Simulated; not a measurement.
# SrHfN2: the cost of one run

Method: plane waves, PAW.

3 further runs of the same task are left out: 3 that didn't finish. Runs told in other sessions of the task aren't counted.

### Step 1. The structure to begin with

The structure is trigonal, space group P3m1 (No. 156). Conventional cell: a = 3.683 Å, b = 3.683 Å, c = 6.212 Å, α = 90.00°, β = 90.00°, γ = 120.00°. Sr (site symmetry 3m) has 3 N at 2.37 Å in its first shell of neighbours. Around Hf (site symmetry 3m) lie 4 N at 1.91 to 2.19 Å. N (site symmetry 3m) has 3 Hf at 2.19 Å in its first shell of neighbours. Around N (site symmetry 3m) lie 1 Hf at 1.91 Å and 3 Sr at 2.37 Å.

Structure file:

```cif
data_structure
_symmetry_space_group_name_H-M 'P 1'
_symmetry_Int_Tables_number 1
_cell_length_a 3.6826
_cell_length_b 3.6826
_cell_length_c 6.2118
_cell_angle_alpha 90.000
_cell_angle_beta 90.000
_cell_angle_gamma 120.000
_cell_volume 72.96
loop_
_atom_site_label
_atom_site_type_symbol
_atom_site_fract_x
_atom_site_fract_y
_atom_site_fract_z
_atom_site_occupancy
Sr1 Sr 0.33333 0.66667 0.98783 1
Hf1 Hf 0.66667 0.33333 0.51303 1
N1 N 0.33333 0.66667 0.42932 1
N2 N 0.66667 0.33333 0.81982 1
```

The cell was relaxed beforehand with r2SCAN; those runs aren't shown. No run includes spin-orbit coupling, which matters for Hf.

### Step 2. PBE, anion s p, 6×6×4

input.yaml reads:

```yaml
crystal:
  lattice:
    - [3.6826449311, 0.0, 0.0]
    - [-1.8413224656, 3.1892640634, 0.0]
    - [0.0, 0.0, 6.2117743]
  atoms:
    - { symbol: Sr, position: [0.3333333333, 0.6666666667, -0.0121731983] }
    - { symbol: Hf, position: [0.6666666667, 0.3333333333, 0.5130333672] }
    - { symbol: "N", position: [0.3333333333, 0.6666666667, 0.4293199661] }
    - { symbol: "N", position: [0.6666666667, 0.3333333333, 0.819819865] }
kpoints:
  mp_grid: { grid: [6, 6, 4] }
  band_path:
    path:
      - [[0.0, 0.0, 0.0], [0.5, -2.753872665301e-18, -3.402017828564e-19], [0.3333333333333, 0.3333333333333, -6.804035657128e-19], [0.0, 0.0, 0.0], [-1.112264959681e-46, -7.898652484513e-36, 0.5], [0.5, -2.843612315835e-18, 0.5], [0.3333333333333, 0.3333333333333, 0.5], [-1.112264959681e-46, -7.898652484513e-36, 0.5]]
      - [[0.5, -2.843612315835e-18, 0.5], [0.5, -2.753872665301e-18, -3.402017828564e-19]]
      - [[0.3333333333333, 0.3333333333333, 0.5], [0.3333333333333, 0.3333333333333, -6.804035657128e-19]]
    npoints: 10
hamiltonian:
  xc: pbe
scf:
  occupations: { method: fixed }
  n_extra_bands: 6
output:
  forces: false
  stress: false
  eigenvalues: true
  wannier:
    kmesh: [6, 6, 4]
    projections: [{ species: "N", l: s, shell: 2 }, { species: "N", l: p, shell: 2 }]
    minimise: true
    write_hr: true
    conv_tol: 1.0e-08
    max_iter: 3000
  write_density: true
  write_potential: true
  elf: true
  volumetric_format: npy
```

Launch:

```bash
> dft run input.yaml --threads 4 --pin off --max-ram 3686MiB --backend cpu --events-out ev --progress --plain --runs-dir out
```

What time and memory should one allow on 4 threads of Arm Neoverse V1, shared host?

About 5.5 s, with a peak of 0.41 GiB.
